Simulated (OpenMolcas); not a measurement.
# A workflow on C2H5F3V (VEtF3), part 2 of 2

OpenMolcas 26.06. Earlier steps stand in the parts before.

## Step 4: The quartet: a single-point energy at SC-NEVPT2(3,7)/ANO-RCC-VDZ (DKH2, RICD fitting, pt2 variant SC-NEVPT2) (run 8)

step8.input reads:

```
* C2H5F3V NEVPT2

&GATEWAY
  Coord
  11
  bohr
  V     -0.39251501    -0.48412894    -3.09098723
  C     -0.51290946    -0.76439422     0.90026553
  C      0.95941395     1.37178999     2.08330967
  H      0.29232173    -2.61262196     1.37460568
  H     -2.51662387    -0.70226002     1.42145199
  H      0.86402058     1.23894224     4.14046553
  H      2.94789717     1.27669897     1.53358834
  H      0.16674943     3.19756778     1.52988448
  F      2.57688724    -1.07391246    -3.25303124
  F     -2.33791247     1.83949720    -3.20335034
  F     -2.04732928    -3.28717859    -3.43618350
  Basis = ANO-RCC-VDZ
  Group = NoSym
  RICD

&SEWARD

&RASSCF
  FileOrb = $CurrDir/step2.RasOrb
  Spin = 4
  Nactel = 3 0 0
  Inactive = 32
  Ras2 = 7
  OrbListing = Nothing

&CASPT2
  SC-NEVPT2
```

Run with:

```sh
export MOLCAS_MEM=1860
pymolcas step8.input > step8.log
```

Output (excerpt; [...] marks lines left out):

```text
--- Start Module: gateway ---
[...]
--- Stop Module: gateway /rc=_RC_ALL_IS_WELL_ ---
[...]
      Basis functions           82
[...]
--- Start Module: rasscf ---
[...]
      Number of active orbitals                  7
[...]
      Spin quantum number                      1.5
[...]
      Active orbitals                            7
[...]
      Number of CSFs                            35
[...]
      Number of root(s) required                 1
[...]
      Convergence after 65 iterations
[...]
      printout of CI-coefficients larger than  0.05 for root  1
      energy=   -1325.497560
      conf/sym  1111111     Coeff  Weight
             2  uu0u000   0.99274 0.98553
             8  u0u00u0   0.11150 0.01243
      Natural orbitals and occupation numbers for root  1
      sym 1:   0.999160   0.985914   0.013272   0.985984   0.001583   0.012434   0.001654
      ************************************************************************************************************************
      *                                                    Final results                                                     *
[...]
::    RASSCF root number  1 Total energy:  -1325.49756023
[...]
      Total electronic charge=   67.000000
      Total            charge=   -0.000000
[...]
      Dipole Moment (debye):
      Origin of the operator (angstrom)=   -0.1824   -0.2429   -1.1571
                   X=  1.3854E+00               Y=  2.2013E+00               Z=  3.7471E+00           Total=  4.5613E+00
      Quadrupole Moment (debye*angstrom):
[...]
--- Stop Module: rasscf /rc=_RC_ALL_IS_WELL_ ---
[...]
--- Start Module: caspt2 ---
[...]
      E2 (Variational):          -0.7373913849
[...]
      E2 (Variational):          -0.7352804281
      Total energy:           -1326.2328406609
[...]
      Reference weight:           0.81590
[...]
::    SC-NEVPT2 Root  1     Total energy:  -1326.23284066
[...]
--- Stop Module: caspt2 /rc=_RC_ALL_IS_WELL_ ---
[...]
```

It took 15 s on 1 thread of INTEL XEON PLATINUM 8581C at 2.10GHz (Emerald Rapids), shared host; peak memory 0.17 GiB.

Runs 9 to 10 aren't shown in full; the table further down has their settings and results.

## Step 5: The vertical excitations at CASPT2[IPEA 0.5](3,7)/ANO-RCC-VDZ (DKH2, RICD fitting, ipea shift 0.5 Eh, pt2 variant RMS, 5 states averaged, sigma2 shift 0.3) (run 11)

step11.input reads:

```
* C2H5F3V CASPT2
>>> EXPORT MOLCAS_PRINT=2

&gateway
  coord
  11
  bohr
  V     -0.39251501    -0.48412894    -3.09098723
  C     -0.51290946    -0.76439422     0.90026553
  C      0.95941395     1.37178999     2.08330967
  H      0.29232173    -2.61262196     1.37460568
  H     -2.51662387    -0.70226002     1.42145199
  H      0.86402058     1.23894224     4.14046553
  H      2.94789717     1.27669897     1.53358834
  H      0.16674943     3.19756778     1.52988448
  F      2.57688724    -1.07391246    -3.25303124
  F     -2.33791247     1.83949720    -3.20335034
  F     -2.04732928    -3.28717859    -3.43618350
  basis=ANO-RCC-VDZ
  group=NoSym
  ricd

&seward

&rasscf
  fileorb=$CurrDir/step2.RasOrb
  spin=2
  nactel=3 0 0
  inactive=32
  ras2=7
  ciroot=5 5 1
  levshft=1.5
  orblisting=Nothing

&caspt2
  rmultistate=all
  ipea=0.5
  sig2=0.3
```

Run with:

```sh
export MOLCAS_MEM=1860
pymolcas step11.input > step11.log
```

Output (excerpt; [...] marks lines left out):

```text
--- Start Module: gateway ---
[...]
      Basis functions           82
[...]
--- Start Module: rasscf ---
[...]
      Number of active orbitals                  7
[...]
      Spin quantum number                      0.5
[...]
      Active orbitals                            7
[...]
      Number of CSFs                           112
[...]
      Number of root(s) required                 5
[...]
      Convergence after  4 iterations
[...]
      printout of CI-coefficients larger than  0.05 for root  1
      energy=   -1325.537628
      conf/sym  1111111     Coeff  Weight
             1  2u00000  -0.93626 0.87659
             4  udu0000  -0.06860 0.00471
             8  0u20000  -0.17069 0.02914
            24  ud00u00   0.12335 0.01521
            33  0ud0u00   0.10376 0.01077
            40  u00d0u0  -0.09162 0.00839
[...]
      Natural orbitals and occupation numbers for root  1
      sym 1:   1.802672   0.981996   0.180568   0.015645   0.000764   0.015656   0.002698
      Natural orbitals and occupation numbers for root  2
      sym 1:   1.751716   0.028979   0.217633   0.971322   0.001362   0.028852   0.000137
      Natural orbitals and occupation numbers for root  3
      sym 1:   1.642394   0.140410   0.216319   0.140545   0.000513   0.859560   0.000260
      Natural orbitals and occupation numbers for root  4
      sym 1:   1.075681   0.852366   0.001286   0.858971   0.069962   0.141109   0.000626
      Natural orbitals and occupation numbers for root  5
      sym 1:   1.783514   0.036442   0.964753   0.028202   0.183370   0.003068   0.000651
      ************************************************************************************************************************
      *                                                    Final results                                                     *
[...]
::    RASSCF root number  1 Total energy:  -1325.53762797
::    RASSCF root number  2 Total energy:  -1325.51626184
[...]
      Dipole Moment (debye):
      Origin of the operator (angstrom)=   -0.1824   -0.2429   -1.1571
                   X=  1.2587E+00               Y=  2.0275E+00               Z=  2.5254E+00           Total=  3.4745E+00
      Quadrupole Moment (debye*angstrom):
[...]
::    RMS-CASPT2 Root  2     Total energy:  -1326.29976123
::    RMS-CASPT2 Root  3     Total energy:  -1326.26070987
::    RMS-CASPT2 Root  4     Total energy:  -1326.24082519
::    RMS-CASPT2 Root  5     Total energy:  -1326.24061553
[...]
```

It took 17 s on 1 thread of INTEL XEON PLATINUM 8581C at 2.10GHz (Emerald Rapids), shared host; peak memory 0.16 GiB.

The roots found:

```csv
excited state,energy (eV)
1,0.671
2,1.733
3,2.274
4,2.280
```

## Step 6: The series

```csv
run,level,integral approximation,task,partner,energy (Eh),dipole moment (D) of the reference,wall time
1,ROHF/ANO-RCC-MB (DKH2),none,energy,base,-1325.313858,1.92,11 s
2,"CASSCF(3,7)/ANO-RCC-VDZ (DKH2, RICD fitting, 5 states averaged)",RICD,excited,base,-1325.537628,3.53,23 s
3,"CASSCF(3,7)/ANO-RCC-VDZ (DKH2, RICD fitting, multiplet size 2, 5 states averaged)",RICD,magnetism,base,-1325.537628,–,7.5 s
4,"CASPT2(3,7)/ANO-RCC-VDZ (DKH2, RICD fitting, ipea shift 0.25 Eh, multiplet size 2, pt2 variant XMS, 5 states averaged)",RICD,magnetism,base,-1326.336854,–,17 s
5,"PC-NEVPT2(3,7)/ANO-RCC-VDZ (DKH2, RICD fitting, pt2 variant QD-PC-NEVPT2, 5 states averaged)",RICD,excited,base,-1326.307895,3.53,12 s
6,"MC-PDFT[tOPBE](3,7)/ANO-RCC-VDZ (DKH2, RICD fitting, 5 states averaged)",RICD,excited,base,-1328.349185,3.53,13 s
7,"CASPT2(3,7)/ANO-RCC-VDZ (DKH2, RICD fitting, ipea shift 0.25 Eh, pt2 variant SS)",RICD,energy,other spin,-1326.253669,4.56,15 s
8,"SC-NEVPT2(3,7)/ANO-RCC-VDZ (DKH2, RICD fitting, pt2 variant SC-NEVPT2)",RICD,energy,other spin,-1326.232841,4.56,15 s
9,"CASPT2(3,7)/ANO-RCC-VDZ (DKH2, RICD fitting, ipea shift 0.25 Eh, pt2 variant SS)",RICD,energy,base,-1326.328607,3.34,11 s
10,"SC-NEVPT2(3,7)/ANO-RCC-VDZ (DKH2, RICD fitting, pt2 variant SC-NEVPT2)",RICD,energy,base,-1326.306919,3.34,9 s
11,"CASPT2[IPEA 0.5](3,7)/ANO-RCC-VDZ (DKH2, RICD fitting, ipea shift 0.5 Eh, pt2 variant RMS, 5 states averaged, sigma2 shift 0.3)",RICD,excited,base,-1326.324404,3.53,17 s
```

## Step 7: Results

This closing draws on all 2 parts.

| quantity | value |
| --- | --- |
| run 11, CASPT2[IPEA 0.5](3,7)/ANO-RCC-VDZ: energy of the lowest of 5 roots | -1326.32440 Eh |
| run 11, CASPT2[IPEA 0.5](3,7)/ANO-RCC-VDZ: dipole moment (CASSCF density) | 3.53 D |
| run 11, CASPT2[IPEA 0.5](3,7)/ANO-RCC-VDZ: lowest excitation energy within this active space | 0.67 eV |

In words: In run 1 the basis is minimal, so the values are rough. All runs together took 2.5 min, the longest 23 s.
